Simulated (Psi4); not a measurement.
# AlGeNH4O (SMILES [NH2][GeH]1[O][AlH]1) at r2SCAN/6-31G(d) (spherical functions)

Aim: the vertical ionisation energy of AlGeNH4O at r2SCAN/6-31G* (spherical functions), from 2 runs. 

The calculation is run with Psi4 1.11.

**1. The structure to begin with**

The species is AlGeNH4O (8 atoms), meant as a singlet with charge 0. As SMILES, `[NH2][GeH]1[O][AlH]1`. The coordinates come from a PBE0-D4/def2-TZVP relaxation. This is one conformer, not always the lowest.

Bond lengths: N1–Ge2 1.822 Å, Ge2–O3 1.896 Å, Ge2–Al4 2.331 Å, O3–Al4 1.699 Å, N1–H5 1.009 Å, N1–H6 1.008 Å, Ge2–H7 1.543 Å, Al4–H8 1.577 Å. Some angles: N1–Ge2–O3 114.7°, N1–Ge2–Al4 126.9°, O3–Ge2–Al4 46.0°, Ge2–O3–Al4 80.7°, Ge2–Al4–O3 53.4°, N1–Ge2–H7 103.9°, O3–Ge2–H7 108.8°, Al4–Ge2–H7 128.4°, Ge2–N1–H5 116.8°, Ge2–N1–H6 117.5°.

**2. The energy at r2SCAN/6-31G(d) (spherical functions)**

The input, algeh4no.xyz:

```xyz
8
AlGeH4NO
N     -1.000700     1.330400     0.514400
Ge     0.239100     0.000100     0.626900
O      1.177500    -0.346000    -0.983500
Al     0.431500    -1.856900    -0.769100
H     -0.662600     2.276400     0.611900
H     -1.682100     1.271200    -0.226100
H      1.237900     0.511900     1.685400
H      0.351700    -3.244100    -1.515600
```

The input, run.py:

```python
import psi4

psi4.set_memory('1600 MB')
psi4.set_num_threads(1)
psi4.set_output_file('algeh4no.out', False)

with open('algeh4no.xyz') as f:
    atoms = ''.join(f.readlines()[2:])
m = psi4.geometry('0 1\n' + atoms + 'symmetry c1')

options = {'basis': '6-31G*', 'puream': True, 'e_convergence': 1e-09, 'd_convergence': 1e-08, 'scf_type': 'pk', 'dft_radial_points': 99, 'dft_spherical_points': 590}
psi4.set_options(options)

e_tot, wfn = psi4.energy("r2scan", return_wfn=True)
psi4.oeprop(wfn, "DIPOLE", "WIBERG_LOWDIN_INDICES", "QUADRUPOLE", title="R2SCAN")
print('E =', round(e_tot, 9))
```

Launch:

```console
$ python run.py
```

algeh4no.out:

```text
[...]
  Running in c1 symmetry.
[...]
  Nuclear repulsion =  340.293350251446270
[...]
  Multiplicity = 1
[...]
  Nalpha       = 32
  Nbeta        = 32
[...]
    Number of basis functions: 86
[...]
   @RKS iter   1: -2449.63669573672541   -1.68781e+00   3.34473e-02 ADIIS/DIIS
[...]
   @RKS iter  14: -2451.41987723354760    0.00000e+00   2.82132e-09 DIIS
[...]
    Orbital Energies [Eh]
    ---------------------
    Doubly Occupied:
       1A   -398.143305     2A    -55.773611     3A    -49.615474
       4A    -44.108197     5A    -44.107095     6A    -44.106744
       7A    -18.935179     8A    -14.154311     9A     -6.178855
      10A     -4.331158    11A     -4.328092    12A     -4.327054
      13A     -4.082012    14A     -2.623606    15A     -2.618643
      16A     -2.615372    17A     -1.125666    18A     -1.123837
      19A     -1.121358    20A     -1.119423    21A     -1.118569
      22A     -0.877288    23A     -0.802707    24A     -0.489157
      25A     -0.451251    26A     -0.377619    27A     -0.353527
      28A     -0.325534    29A     -0.304355    30A     -0.264791
      31A     -0.228123    32A     -0.194342
[...]
  @RKS Final Energy: -2451.41987723354760
   => Energetics <=
    Nuclear Repulsion Energy =            340.2933502514462702
    One-Electron Energy =               -4091.0373663583982307
    Two-Electron Energy =                1413.9756712527173477
    DFT Exchange-Correlation Energy =    -114.6515323793127408
    Empirical Dispersion Energy =           0.0000000000000000
    VV10 Nonlocal Energy =                  0.0000000000000000
    Total Energy =                      -2451.4198772335475951
[...]
 Multipole Moments:
 ------------------------------------------------------------------------------------
     Multipole            Electronic (a.u.)      Nuclear  (a.u.)        Total (a.u.)
 ------------------------------------------------------------------------------------
 L = 1.  Multiply by 2.5417464519 to convert [e a0] to [Debye]
 Dipole X            :          1.2939209           -1.7206821           -0.4267612
 Dipole Y            :         -0.9501693            0.7239704           -0.2261989
 Dipole Z            :          3.6983124           -3.7933523           -0.0950399
 Magnitude           :                                                    0.4922638
 L = 2.  Multiply by 1.3450342976 to convert [e a0^2] to [Debye ang]
 Quadrupole XX       :       -116.4935820           85.0297186          -31.4638634
 Quadrupole XY       :         81.3204985          -82.9999160           -1.6794175
[...]
```

Standard output:

```text
E = -2451.419877234
```

Wall time 55 s (1 thread of Intel Xeon Platinum 8259CL at 2.50GHz (Skylake/Cascade Lake), shared host); peak memory 1 GiB.

**3. The doublet cation: energy and gradient at U-r2SCAN/6-31G(d) (spherical functions)**

The input, algeh4no.dat:

```
memory 1600 mb

molecule geom {
  1 2
  N     -1.000700     1.330400     0.514400
  Ge     0.239100     0.000100     0.626900
  O      1.177500    -0.346000    -0.983500
  Al     0.431500    -1.856900    -0.769100
  H     -0.662600     2.276400     0.611900
  H     -1.682100     1.271200    -0.226100
  H      1.237900     0.511900     1.685400
  H      0.351700    -3.244100    -1.515600
  symmetry c1
  no_reorient
  no_com
}

set basis 6-31G*
set reference uks
set puream true
set e_convergence 1e-09
set d_convergence 1e-08
set scf_type pk
set dft_radial_points 99
set dft_spherical_points 590
set maxiter 100

e_tot, wfn = gradient("r2scan", return_wfn=True)
oeprop(wfn, "DIPOLE", "MAYER_INDICES", "WIBERG_LOWDIN_INDICES", title="R2SCAN")
print_variables()
```

Launch:

```console
$ psi4 -n 1 algeh4no.dat algeh4no.out
```

algeh4no.out:

```text
[...]
  Running in c1 symmetry.
[...]
  Nuclear repulsion =  340.293350251446270
[...]
  Multiplicity = 2
[...]
  Nalpha       = 32
  Nbeta        = 31
[...]
    Number of basis functions: 86
[...]
   @UKS iter   1: -2449.57384847570256   -1.62496e+00   3.25799e-02 ADIIS/DIIS
[...]
   @UKS iter  18: -2451.12240938325522   -6.36646e-12   6.14962e-09 DIIS
[...]
   @S^2 Observed:                7.562977622E-01
[...]
  @UKS Final Energy: -2451.12240938325522
   => Energetics <=
    Nuclear Repulsion Energy =            340.2933502514462702
    One-Electron Energy =               -4076.0858350245762267
    Two-Electron Energy =                1399.0151401414316297
    DFT Exchange-Correlation Energy =    -114.3450647515565777
    Empirical Dispersion Energy =           0.0000000000000000
    VV10 Nonlocal Energy =                  0.0000000000000000
    Total Energy =                      -2451.1224093832552171
[...]
  -Total Gradient:
     Atom            X                  Y                   Z
    ------   -----------------  -----------------  -----------------
       1       -0.007212716960     0.021299917909     0.010841358587
       2       -0.006246638207    -0.060471717422    -0.020692342654
       3        0.009211847606    -0.003466527361    -0.010488542306
       4       -0.004826725729     0.045167876800     0.033404283202
       5       -0.000829769923    -0.007560815429    -0.011801829661
       6        0.006692559131    -0.000780055203     0.005169673652
       7        0.000863350419     0.007920752811    -0.000805697682
       8        0.002550857284    -0.001870022729    -0.005584412257
[...]
 Multipole Moments:
 ------------------------------------------------------------------------------------
     Multipole            Electronic (a.u.)      Nuclear  (a.u.)        Total (a.u.)
 ------------------------------------------------------------------------------------
 L = 1.  Multiply by 2.5417464519 to convert [e a0] to [Debye]
 Dipole X            :        -28.2986759           28.1960366           -0.1026393
 Dipole Y            :         30.3006945          -31.7026124           -1.4019179
 Dipole Z            :        -12.0691322           12.0014617           -0.0676706
 Magnitude           :                                                    1.4072981
[...]
```

Run time: 1.9 min. Hardware: 1 thread of Intel Xeon Platinum 8259CL at 2.50GHz (Skylake/Cascade Lake), shared host; peak memory 1 GiB.

**4. Outcome**

Level: r2SCAN/6-31G* (spherical functions).

| quantity | value |
| --- | --- |
| singlet AlGeNH4O: total energy | -2451.41988 Eh |
| singlet AlGeNH4O: dipole moment | 1.25 D |
| singlet AlGeNH4O: HOMO energy | -5.29 eV |
| singlet AlGeNH4O: LUMO energy | -1.68 eV |
| singlet AlGeNH4O: HOMO–LUMO gap | 3.61 eV |
| doublet cation: total energy | -2451.12241 Eh |
| doublet cation: HOMO energy (highest over α and β) | -11.75 eV |
| doublet cation: LUMO energy (lowest over α and β) | -10.86 eV |
| doublet cation: ⟨S²⟩ | 0.756 |
| doublet cation: largest force on an atom | 3.302 eV/Å |
| vertical ionisation energy (to the doublet cation) | 8.095 eV |

Removing an electron at fixed nuclei costs 8.09 eV (187 kcal/mol). −ε(HOMO) before ionisation, 5.29 eV, is 2.81 eV below this ionisation energy.
